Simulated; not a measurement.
# MnH2O2: a trial structure relaxed

Where does MnH2O2 go from the start given, ThCr2Si2 type (I4/mmm, No. 139)?

Method: DFT PBE, scalar-relativistic, plane waves, PAW.

### 1 The system as given

Symmetry: I4/mmm, No. 139, tetragonal system. Conventional cell: a = 3.216 Å, b = 3.216 Å, c = 8.439 Å, α = 90.00°, β = 90.00°, γ = 90.00°. Mn (site symmetry 4/mmm) is surrounded by 8 O at 2.51 Å and 8 H at 2.65 Å. Around H (site symmetry -4m2) lie 4 O at 1.92 Å and 4 H at 2.27 Å and 4 Mn at 2.65 Å. O (site symmetry 4mm) is surrounded by 4 H at 1.92 Å and 1 O at 2.13 Å and 4 Mn at 2.51 Å.

As a file:

```xyz
5
Lattice="-1.6082 1.6082 4.2195 1.6082 -1.6082 4.2195 1.6082 1.6082 -4.2195" Properties=species:S:1:pos:R:3 pbc="T T T"
Mn    0.0000    0.0000    0.0000
H     1.6082    0.0000    2.1098
H     0.0000    1.6082    2.1098
O     0.0000    0.0000    5.2828
O     0.0000    0.0000    3.1562
```

### 2 Probe: one point at the start

File input.yaml:

```yaml
crystal:
  lattice:
    - [-1.6081902618, 1.6081902618, 4.2195091028]
    - [1.6081902618, -1.6081902618, 4.2195091028]
    - [1.6081902618, 1.6081902618, -4.2195091028]
  atoms:
    - { symbol: Mn, position: [0.0, 0.0, 0.0], spin: 4.0 }
    - { symbol: H, position: [0.25, 0.75, 0.5] }
    - { symbol: H, position: [0.75, 0.25, 0.5] }
    - { symbol: O, position: [0.626, 0.626, 0.0] }
    - { symbol: O, position: [0.374, 0.374, 0.0] }
basis:
  ecutwfc: 420
kpoints:
  mp_grid: { grid: [8, 8, 8] }
hamiltonian:
  xc: pbe
scf:
  occupations: { method: gaussian, width: 0.1 }
  lower_state_search: "off"
output:
  forces: true
  stress: true
  eigenvalues: true
  populations: true
magnetization:
  spin_polarized: true
```

The run is started by

```
$ dft run input.yaml --threads 1 --pin off --max-ram 2560MiB --backend cpu --events-out ev --progress --plain --runs-dir out
```

The log of the run (excerpt; [...] marks lines left out):

```text
[...]
SCF converged after 12 iterations
Magnetization: 5.0009 μB (17.0005 up, 11.9995 down)
Absolute magnetization: 5.0075 μB (∫|ρ↑−ρ↓|, with the PAW one-centre terms)
Spin contamination: 0.0125 ħ² per cell (⟨S²⟩ above its minimum at these occupations)
Per-site moments (μB) at R_I (Å): [(4.38266001701661, 1.0356291556759583), (-0.0006088257002609537, 0.791452920365454), (-0.0006088257002608751, 0.791452920365454), (0.13696491318169013, 0.791452920365454), (0.13696491318168982, 0.791452920365454)]
Free energy (F): -5058.698597 eV
[...]
E sigma→0 (E₀):  -5058.697992 eV
Entropy (-TS):   -0.001211 eV (-0.242 meV/atom)
Fermi energy:    7.190428 eV
[...]
  atom   3  H      0.00000000     0.00000000     0.00000000
  atom   4  O      0.00000000    -0.00000000     3.04850603
  atom   5  O      0.00000000    -0.00000000    -3.04850603
[...]
--- Stress (GPa, compression-positive) ---
      -32.759203       0.000000      -0.000000
        0.000000     -32.759203      -0.000000
       -0.000000      -0.000000       4.436833
  P = ⅓ Tr σ = -20.3605 GPa (-203.605 kbar)
--- Band table (eV; the first three rows and the last of 118) ---
[... band rows left out ...]
[...]
--- Löwdin populations: 5 sites ---
  site symbol       q [e]    m [muB]
     0     Mn     13.7262     4.6664
     1      H      0.7781    -0.0023
     2      H      0.7781    -0.0023
     3      O      6.7804     0.1642
     4      O      6.7804     0.1642
  spilling = 0.005408 (of n_electrons = 29.000000)
```

Run time: 4.7 s. Hardware: 1 thread of Intel Xeon 6975P-C (Granite Rapids), shared host; peak memory 0.4 GiB.

By site:

| atom | moment in the atom's sphere (μB) | Löwdin electrons |
| --- | --- | --- |
| Mn1 | 4.38 | 13.73 |
| H2 | 0.00 | 0.78 |
| H3 | 0.00 | 0.78 |
| O4 | 0.14 | 6.78 |
| O5 | 0.14 | 6.78 |

The Löwdin counts miss 0.16 of the 29 electrons, which the atomic orbitals do not span, so they are no charges.

The probe gives pressure -20.4 GPa, largest force 3.05 eV/Å, gap on this mesh none (metal). With stress or forces this large, a rough relaxation on a coarse mesh goes ahead of the careful one.

### 3 A loose first relaxation

input.yaml: that of step 2 with these lines changed.

```diff
@@ -6,7 +6,7 @@
   atoms:
-    - { symbol: Mn, position: [0.0, 0.0, 0.0], spin: 4.0 }
+    - { symbol: Mn, position: [0.0, 0.0, 0.0], spin: 4.82 }
     - { symbol: H, position: [0.25, 0.75, 0.5] }
     - { symbol: H, position: [0.75, 0.25, 0.5] }
-    - { symbol: O, position: [0.626, 0.626, 0.0] }
-    - { symbol: O, position: [0.374, 0.374, 0.0] }
+    - { symbol: O, position: [0.626, 0.626, 0.0], spin: 0.15 }
+    - { symbol: O, position: [0.374, 0.374, 0.0], spin: 0.15 }
 basis:
@@ -27 +27,6 @@
   spin_polarized: true
+relax:
+  adjacent_minimum: "off"
+  f_tol: 0.04
+  max_steps: 70
+  cell: { stress_tol: 0.4 }
```

The run is started by

```
$ dft run input.yaml --threads 1 --pin off --max-ram 2560MiB --backend cpu --events-out ev --progress --plain --runs-dir out
```

The log of the run:

```text
Warning: RAYON_NUM_THREADS=1 ignored (pool sized by the plan → 1); use --threads N
basis.fft_grid_basis auto: the FFT boxes are laid along the combinations [[1, 0, 1], [0, 1, 1], [0, 0, 1]] of the cell's own vectors, 3.216, 3.216 and 4.793 Å long. The dense box has 24×24×36 points. Along the cell's own vectors, as sized, it would have 36×36×36, 2.25 times as many. Of the 16 symmetry operations that the crystal satisfies within crystal.symmetry.tolerance (time reversal apart; of a slab, those that keep its plane) the dense box along the cell's own vectors carries 16, and the one as laid loses 12 of those. basis.fft_grid_basis: typed keeps the cell's own vectors: state it where this run's energies or levels are differenced outside the engine with another run's, or held beside a run that keeps those vectors.
Engine: dft, x86_64-unknown-linux-gnu
Pseudopotentials: kind: paw
Pseudopotential: Mn, paw, valence charge 15, recommended cutoff 420 eV (normal), Mn.paw
Pseudopotential: H, paw, valence charge 1, recommended cutoff 420 eV (normal), H.paw
Pseudopotential: O, paw, valence charge 6, recommended cutoff 420 eV (normal), O.paw
Functional definition: PBE
  parameter kappa = 0.804
  parameter beta = 0.06672455060314922
  exchange = pbe_x(kappa = kappa, mu = beta*pi^2/3)
  correlation = pbe_c(beta = beta)
Crystal: 5 atoms, lattice volume = 43.651 Å³
Basis set: ecut = 420 eV, 851 PW (Γ), FFT grids on a1+a3, a2+a3, a3, exchange–correlation on 48×48×72 points (8 copies of the dense FFT grid, shifted against one another)
Bands: 23, of which v1, the nominal top of the filled ones, is band 15 counted from 1 (14 counted from 0)
Symmetry: 16 space group operations
Space group: I4/mmm (ITA 139), of the structure as read, at distance tolerance 3.5e-5 Å
Magnetic group: BNS 139.531 (UNI 1191), of the structure as read, at distance tolerance 3.5e-5 Å
k-points: 59 of 512
Non-local potential: Mn, projectors of the file, l = 0: 3, l = 1: 2, l = 2: 3, l = 3: 1
Non-local potential: H, projectors of the file, l = 0: 2, l = 1: 1
Non-local potential: O, projectors of the file, l = 0: 2, l = 1: 2, l = 2: 1
PAW form: soft (Blöchl's): semilocal exchange-correlation on the pseudo side does not see the compensation charge
PAW one-centre angular grid: Mn, 590 points (default); XC on 64 Gauss nodes
PAW one-centre angular grid: H, 110 points (default); XC on 64 Gauss nodes
PAW one-centre angular grid: O, 110 points (default); XC on 64 Gauss nodes
Starting moments: Σ|m| = 5.12 μB on 3 of 5 sites
Initial wavefunctions: pseudopotential atomic-orbital guess
Functional: x = pbe(κ = 0.804, μ = 0.2195149727645171), c = pbe(β = 0.06672455060314922)
SCF iter   1: F=—  HF=-5078.744308 eV  |F-HF|=—  |Δ(HF+E_count)|=         —  Δρ=5.95e-1 (↑1.82e-1 ↓5.95e-1)  dr2=2.76e2  dr2_m=2.30e1  M=0.838 μB ∫|m|=0.919 μB  β_m=0.30  ethr=3.10e-3  ⟨swp⟩=4.6  Hψ=10676  notcnv=0
preconditioner: auto → Kerker (q_TF=auto, 2.549 Å⁻¹)  [metal: Δε(μ)=0.026 eV  Ē_g=12.064 eV  σ=0.100 eV  W_gap=0.14  n_scr=10 (ndim 8)  ℏωp=25.8 eV  f_vac=0.000  D(μ)=1.98/eV (n_scr^D=14)]
spin=Collinear: Kerker preconditioning applied to the charge; magnetization (m = ρ↑ − ρ↓) channel mixes plain (no charge-response kernel on spin).
SCF iter   2: F=—  HF=-5065.483807 eV  |F-HF|=—  |Δ(HF+E_count)|=    1.33e1  Δρ=2.38e-1 (↑2.38e-1 ↓1.73e-1)  dr2=6.43e1  dr2_m=9.47e-1  M=3.119 μB ∫|m|=3.175 μB  β_m=0.30  ethr=3.10e-3  ⟨swp⟩=4.0  Hψ=8352  notcnv=0  defer=303
SCF iter   3: F=—  HF=-5058.779864 eV  |F-HF|=—  |Δ(HF+E_count)|=    6.70e0  Δρ=1.10e-1 (↑7.23e-2 ↓1.10e-1)  dr2=4.38e0  dr2_m=2.35e0  M=4.978 μB ∫|m|=4.978 μB  β_m=1.00  ethr=3.10e-3  ⟨swp⟩=3.3  Hψ=6819  notcnv=0  defer=236
SCF iter   4: F=—  HF=-5057.828170 eV  |F-HF|=—  |Δ(HF+E_count)|=   9.52e-1  Δρ=1.46e-2 (↑1.27e-2 ↓1.46e-2)  dr2=3.12e-1  dr2_m=8.05e-3  M=4.960 μB ∫|m|=4.960 μB  β_m=1.00  ethr=3.10e-3  ⟨swp⟩=2.9  Hψ=5940  notcnv=0  defer=275
SCF iter   5: F=—  HF=-5058.254888 eV  |F-HF|=—  |Δ(HF+E_count)|=   4.27e-1  Δρ=1.40e-2 (↑1.23e-2 ↓1.40e-2)  dr2=3.21e-1  dr2_m=7.80e-3  M=4.997 μB ∫|m|=4.998 μB  β_m=0.30  ethr=1.08e-3  ⟨swp⟩=2.0  Hψ=3786  notcnv=0  defer=275
SCF iter   6: F=—  HF=-5058.488150 eV  |F-HF|=—  |Δ(HF+E_count)|=   2.33e-1  Δρ=7.48e-3 (↑4.49e-3 ↓7.48e-3)  dr2=2.74e-2  dr2_m=1.11e-2  M=4.998 μB ∫|m|=4.999 μB  β_m=0.30  ethr=1.08e-3  ⟨swp⟩=2.6  Hψ=4328  notcnv=0  defer=275
SCF iter   7: F=—  HF=-5058.599393 eV  |F-HF|=—  |Δ(HF+E_count)|=   1.11e-1  Δρ=6.27e-3 (↑4.38e-3 ↓6.27e-3)  dr2=8.33e-3  dr2_m=9.14e-3  M=4.999 μB ∫|m|=5.000 μB  β_m=0.30  ethr=9.46e-5  ⟨swp⟩=2.1  Hψ=4637  notcnv=0  defer=279
Mixer restart at iter 7: flushing history
spin-set hold released at iteration 7 (site moments contracting): the magnetisation degrees of freedom join the quasi-Newton model from the next iteration; the mixer history was flushed
SCF iter   8: F=—  HF=-5058.648424 eV  |F-HF|=—  |Δ(HF+E_count)|=   4.90e-2  Δρ=4.83e-3 (↑3.75e-3 ↓4.83e-3)  dr2=4.35e-3  dr2_m=6.17e-3  M=5.000 μB ∫|m|=5.002 μB  β_m=0.65  ethr=2.87e-5  ⟨swp⟩=1.9  Hψ=3655  notcnv=0  defer=276
SCF iter   9: F=—  HF=-5058.698510 eV  |F-HF|=—  |Δ(HF+E_count)|=   5.01e-2  Δρ=7.37e-4 (↑7.37e-4 ↓4.50e-4)  dr2=2.03e-4  dr2_m=1.04e-4  M=5.001 μB ∫|m|=5.007 μB  β_m=0.80  ethr=1.50e-5  ⟨swp⟩=2.0  Hψ=4834  notcnv=0  defer=274
SCF iter  10: F=—  HF=-5058.698614 eV  |F-HF|=—  |Δ(HF+E_count)|=   1.05e-4  Δρ=3.36e-4 (↑3.36e-4 ↓2.12e-4)  dr2=9.04e-5  dr2_m=3.79e-6  M=5.001 μB ∫|m|=5.007 μB  β_m=0.89  ethr=6.99e-7  ⟨swp⟩=1.9  Hψ=3696  notcnv=0  defer=274
SCF iter  11: F=—  HF=-5058.698611 eV  |F-HF|=—  |Δ(HF+E_count)|=   3.02e-6  Δρ=2.39e-4 (↑2.39e-4 ↓2.38e-4)  dr2=9.10e-5  dr2_m=1.19e-6  M=5.001 μB ∫|m|=5.007 μB  β_m=0.89  ethr=3.12e-7  ⟨swp⟩=2.1  Hψ=4115  notcnv=0  defer=274
SCF iter  12: F=—  HF=-5058.698596 eV  |F-HF|=—  |Δ(HF+E_count)|=   1.51e-5  Δρ=5.65e-5 (↑5.65e-5 ↓4.54e-5)  dr2=3.88e-6  dr2_m=1.77e-7  M=5.001 μB ∫|m|=5.007 μB  β_m=0.95  ethr=3.12e-7  ⟨swp⟩=2.1  Hψ=3488  notcnv=0  defer=274
SCF iter  13: F=—  HF=-5058.698597 eV  |F-HF|=—  |Δ(HF+E_count)|=   1.13e-6  Δρ=5.04e-5 (↑5.04e-5 ↓3.39e-5)  dr2=2.36e-6  dr2_m=1.21e-7  M=5.001 μB ∫|m|=5.007 μB  β_m=0.77  ethr=1.34e-8  ⟨swp⟩=2.0  Hψ=3956  notcnv=0  defer=274
iter 14 did not close the SCF: its close was put off until two iterations running show no level that it waits for move by more than its bar (scf_convergence_deferred on its scf_iter line)
SCF iter  14: F=-5058.698597 eV  HF=-5058.698597 eV  |F-HF|=1.41e-8  |Δ(HF+E_count)|=   5.03e-7  Δρ=5.33e-6 (↑4.18e-6 ↓5.33e-6)  dr2=5.54e-8  dr2_m=1.95e-9  M=5.001 μB ∫|m|=5.007 μB  β_m=0.89  ethr=3.45e-10  ⟨swp⟩=7.9  Hψ=13689  notcnv=0
iter 15 did not close the SCF: its close was put off until two iterations running show no level that it waits for move by more than its bar (scf_convergence_deferred on its scf_iter line)
SCF iter  15: F=-5058.698597 eV  HF=-5058.698597 eV  |F-HF|=1.19e-8  |Δ(HF+E_count)|=   1.00e-8  Δρ=2.62e-6 (↑2.62e-6 ↓2.29e-6)  dr2=1.68e-8  dr2_m=3.26e-10  M=5.001 μB ∫|m|=5.007 μB  β_m=0.94  ethr=1.91e-10  ⟨swp⟩=1.6  Hψ=7751  notcnv=0
SCF iter  16: F=-5058.698597 eV  HF=-5058.698597 eV  |F-HF|=5.73e-11  |Δ(HF+E_count)|=   2.43e-9  Δρ=6.92e-7 (↑5.25e-7 ↓6.92e-7)  dr2=3.30e-10  dr2_m=2.43e-11  M=5.001 μB ∫|m|=5.007 μB  ethr=5.80e-11  ⟨swp⟩=1.9  Hψ=7304  notcnv=0
SCF 1 converged in 16 iterations: F = -5058.698597 eV  dr2 = 3.30e-10
relax step   1: F+E_penalty+E_count = -5058.69859692 eV  Δ(F+E_penalty+E_count) = +0.000e0 eV  max|allowed force component| = 3.048e0 eV/Å  Δτ_max = 0.0000 Å  P = -20.360 GPa  Ω = 43.651 Å³  (16 SCF iters, dr2 threshold 1.00e-7 eV, accepted)
[... from here on, the SCF cycles and remarks between the steps are left out ...]
relax step   2: F+E_penalty+E_count = -5060.15868628 eV  Δ(F+E_penalty+E_count) = -1.460e0 eV  max|allowed force component| = 1.594e0 eV/Å  Δτ_max = 0.1306 Å  P = -18.915 GPa  Ω = 39.429 Å³  energy of the carried Pulay correction = +1.788e-2 eV  (10 SCF iters, dr2 threshold 5.00e-7 eV, accepted)
relax step   3: F+E_penalty+E_count = -5060.92170254 eV  Δ(F+E_penalty+E_count) = -7.630e-1 eV  max|allowed force component| = 4.194e-1 eV/Å  Δτ_max = 0.0714 Å  P = -10.559 GPa  Ω = 35.620 Å³  energy of the carried Pulay correction = +3.565e-2 eV  (8 SCF iters, dr2 threshold 5.00e-7 eV, accepted)
relax step   4: F+E_penalty+E_count = -5061.24221882 eV  Δ(F+E_penalty+E_count) = -3.205e-1 eV  max|allowed force component| = 2.459e-2 eV/Å  Δτ_max = 0.0062 Å  P = +1.518 GPa  Ω = 32.671 Å³  energy of the carried Pulay correction = +5.063e-2 eV  (8 SCF iters, dr2 threshold 5.00e-7 eV, accepted)
relax step   5: F+E_penalty+E_count = -5061.26108443 eV  Δ(F+E_penalty+E_count) = -1.887e-2 eV  max|allowed force component| = 1.884e-2 eV/Å  Δτ_max = 0.0085 Å  P = -1.375 GPa  Ω = 33.195 Å³  energy of the carried Pulay correction = +4.788e-2 eV  (7 SCF iters, dr2 threshold 5.00e-7 eV, accepted)
relax step   6: F+E_penalty+E_count = -5061.27155091 eV  Δ(F+E_penalty+E_count) = -1.047e-2 eV  max|allowed force component| = 1.172e-2 eV/Å  Δτ_max = 0.0031 Å  P = -0.022 GPa  Ω = 32.942 Å³  energy of the carried Pulay correction = +4.921e-2 eV  (6 SCF iters, dr2 threshold 5.00e-7 eV, accepted)
relax step   7: F+E_penalty+E_count = -5061.26161545 eV  Δ(F+E_penalty+E_count) = +9.935e-3 eV  max|allowed force component| = 1.859e-2 eV/Å  Δτ_max = 0.0000 Å  P = -0.403 GPa  Ω = 32.942 Å³  stress off target by 7.52e-1 GPa  SCF on the basis re-selected at this cell (its energy is not comparable with the rows above)  (6 SCF iters)
relax step   8: F+E_penalty+E_count = -5061.26262259 eV  Δ(F+E_penalty+E_count) = -1.007e-3 eV  max|allowed force component| = 4.252e-4 eV/Å  Δτ_max = 0.0014 Å  P = +0.198 GPa  Ω = 32.828 Å³  energy of the carried Pulay correction = +6.205e-4 eV  (6 SCF iters, dr2 threshold 5.00e-7 eV, accepted)
relax step   9: F+E_penalty+E_count = -5061.26186375 eV  Δ(F+E_penalty+E_count) = +7.588e-4 eV  max|allowed force component| = 6.679e-4 eV/Å  Δτ_max = 0.0000 Å  P = +0.173 GPa  Ω = 32.828 Å³  stress off target by 1.83e-1 GPa  SCF on the basis re-selected at this cell (its energy is not comparable with the rows above)  (4 SCF iters)
basis re-selected at this cell: Δ(F+E_penalty+E_count) = +7.588e-4 eV, ΔP = -0.025 GPa vs the last step (what re-selecting the basis moved, of the pressure what is left beyond the Pulay correction that the steps carried, after the strain that the cell walked since its last selection, with what the two solves' SCF thresholds leave and, on support functions, any second-order correction that the steps lacked; it is no measure of the basis error at this ecutwfc). This SCF's stress stands 1.83e-1 GPa from its target on what of the cell is left free (relax.cell.stress_tol is 4.00e-1 GPa) and its largest allowed force component is 6.68e-4 eV/Å (relax.f_tol is 4.00e-2 eV/Å): within both
SCF converged after 4 iterations
Magnetization: 4.9771 μB (16.9885 up, 12.0115 down)
Absolute magnetization: 4.9785 μB (∫|ρ↑−ρ↓|, with the PAW one-centre terms)
Spin contamination: 0.0067 ħ² per cell (⟨S²⟩ above its minimum at these occupations)
Per-site moments (μB) at R_I (Å): [(4.219684811230182, 0.9645130627657472), (0.020205083240015784, 0.669915221537156), (0.020205083240015742, 0.669915221537156), (0.1324566975437622, 0.6699152215371562), (0.13245669754376205, 0.669915221537156)]
Free energy (F): -5061.261864 eV
Harris-Foulkes:  -5061.261864 eV  (|F-HF|=3.68e-10)
Internal energy: -5061.260512 eV  (E = F + TS)
E sigma→0 (E₀):  -5061.261188 eV
Entropy (-TS):   -0.001352 eV (-0.270 meV/atom)
Fermi energy:    10.980671 eV
--- Per-component energies (eV) ---
  E_band       = -260.472964
  E_kinetic    = 671.542789
  E_local      = -2646.873821  (includes V_loc(G=0)·N_el)
  E_nonlocal   = 353.624744
  E_hartree    = 1048.200078
  E_xc         = -275.148009
  E_vxc        = -351.930327  (∫ρ·V_xc dr)
  E_paw        = -1624.738746  (= ΣΔE_a)
  E_vpaw       = -383.238949  (= ΣTr[D̂ρ^β])
  E_aug_tail   = 0.003355  (compensation charges beyond the density's cutoff)
  E_ewald      = -2587.870901
  E_smearing   = -0.001352  (= −TS)
  E_closure    = 0.000000  (closes the sum)
  Σ components = -5061.261864   (vs F -5061.261864, Δ=0.00e0)
--- Forces (eV/Å), atoms counted from 1 ---
  atom   1  Mn     0.00000000    -0.00000000     0.00000000
  atom   2  H      0.00000000    -0.00000000     0.00000000
  atom   3  H      0.00000000     0.00000000     0.00000000
  atom   4  O      0.00000000    -0.00000000    -0.00066789
  atom   5  O      0.00000000     0.00000000     0.00066789
  max |Σ_I F_I| component: 2.17e-19 eV/Å
--- Stress (GPa, compression-positive) ---
        0.183367       0.000000       0.000000
        0.000000       0.183367       0.000000
       -0.000000      -0.000000       0.152697
  P = ⅓ Tr σ = 0.1731 GPa (1.731 kbar)
--- Band table (eV; the first three rows and the last of 118) ---
  k-point 0 ↑: bands = ["-70.1565", "-38.9147", "-38.8511", "-38.8511", "-9.7005", "-6.9090", "2.3587", "7.0981", "7.2056", "7.2056", "8.8445", "9.0122", "9.1014", "9.1014", "9.6039", "10.4809", "10.4809", "11.7382", "13.9897", "18.4227", "19.7254", "26.9401", "28.7348"]
  k-point 1 ↑: bands = ["-70.1516", "-38.9096", "-38.8742", "-38.8725", "-9.3408", "-6.8429", "2.7401", "6.1781", "7.0532", "7.1809", "7.3402", "8.3932", "8.9295", "9.1318", "9.6079", "10.1308", "10.6178", "13.6859", "15.2524", "18.9564", "19.4562", "24.9245", "27.0655"]
  k-point 2 ↑: bands = ["-70.1397", "-38.9275", "-38.9240", "-38.8976", "-8.3999", "-6.6714", "3.1406", "4.3690", "6.1733", "6.3189", "6.8590", "8.8239", "8.8429", "9.3801", "9.5022", "9.7340", "10.0925", "16.0952", "16.9011", "17.4359", "21.0284", "22.4639", "24.7311"]
  k-point 58 ↓: bands = ["-65.3041", "-34.1243", "-34.0994", "-34.0994", "-9.0463", "-7.3168", "5.1371", "6.2649", "8.2150", "8.2150", "9.1634", "9.1634", "10.8106", "12.3644", "14.0855", "14.3936", "14.3936", "14.6087", "15.7023", "16.8131", "24.4252", "25.5863", "27.8071"]
--- Relaxed structure (7 steps of the walk, 7 accepted, 2 SCFs on fresh bases) ---
  F+E_penalty+E_count = -5061.26186375 eV   max|allowed force component| = 6.679e-4 eV/Å   (the final SCF, on the basis selected at the relaxed cell)
  cell:  # Å, volume = 32.8283 Å³
    - [-1.3553670073656283, 1.3553670073656283, 4.46759712046913]
    - [1.3553670073656283, -1.3553670073656283, 4.46759712046913]
    - [1.3553670073656283, 1.3553670073656283, -4.46759712046913]
  atoms:
    - { symbol: Mn, position: [6.577915804758134e-19, 6.577915804758134e-19, 3.892706518277447e-35] }
    - { symbol: H, position: [0.24999999999999997, 0.7499999999999999, 0.49999999999999994] }
    - { symbol: H, position: [0.7499999999999999, 0.24999999999999997, 0.49999999999999994] }
    - { symbol: O, position: [0.6498686215275786, 0.6498686215275786, -4.071256027699535e-35] }
    - { symbol: O, position: [0.3501313784724212, 0.3501313784724212, 5.328412622430345e-35] }
--- Löwdin populations: 5 sites ---
  site symbol       q [e]    m [muB]
     0     Mn     13.8137     4.5657
     1      H      0.6662     0.0205
     2      H      0.6662     0.0205
     3      O      6.8450     0.1766
     4      O      6.8450     0.1766
  spilling = 0.005654 (of n_electrons = 29.000000)
```

Run time: 32 s. Hardware: 1 thread of Intel Xeon 6975P-C (Granite Rapids), shared host; peak memory 0.45 GiB.

The steps of the relaxation:

```csv
step,E - E(step 1) (eV/cell),largest force component (eV/Å),pressure (GPa),volume (Å³)
1,0.0000,3.0485,-20.36,43.65
2,-1.4601,1.5936,-18.92,39.43
3,-2.2231,0.4194,-10.56,35.62
4,-2.5436,0.0246,1.52,32.67
5,-2.5625,0.0188,-1.38,33.20
6,-2.5730,0.0117,-0.02,32.94
7,-2.5630,0.0186,-0.40,32.94
8,-2.5640,0.0004,0.20,32.83
9,-2.5633,0.0007,0.17,32.83
```

Step 1 is the start. Steps 7, 9 each repeat the geometry before them on a plane-wave basis chosen anew, so the energy can jump there without any move.

Lengths and angles in the start's conventional setting:

|  | before | after | change |
| --- | --- | --- | --- |
| a (Å) | 3.216 | 2.711 | -15.7 % |
| b (Å) | 3.216 | 2.711 | -15.7 % |
| c (Å) | 8.439 | 8.935 | +5.9 % |
| volume (Å³/atom) | 8.73 | 6.57 | -24.8 % |
| shortest distance (Å) | 1.919 | 1.624 | -15.4 % |
| space group (0.01 Å) | I4/mmm | I4/mmm | same |

The run keeps the 16 symmetry operations of the start, so it could not have lowered the symmetry.

By site:

| atom | moment in the atom's sphere (μB) | Löwdin electrons |
| --- | --- | --- |
| Mn1 | 4.22 | 13.81 |
| H2 | 0.02 | 0.67 |
| H3 | 0.02 | 0.67 |
| O4 | 0.13 | 6.85 |
| O5 | 0.13 | 6.85 |

The Löwdin counts miss 0.16 of the 29 electrons, which the atomic orbitals do not span, so they are no charges.

(Part 1 of 3 ends here.)
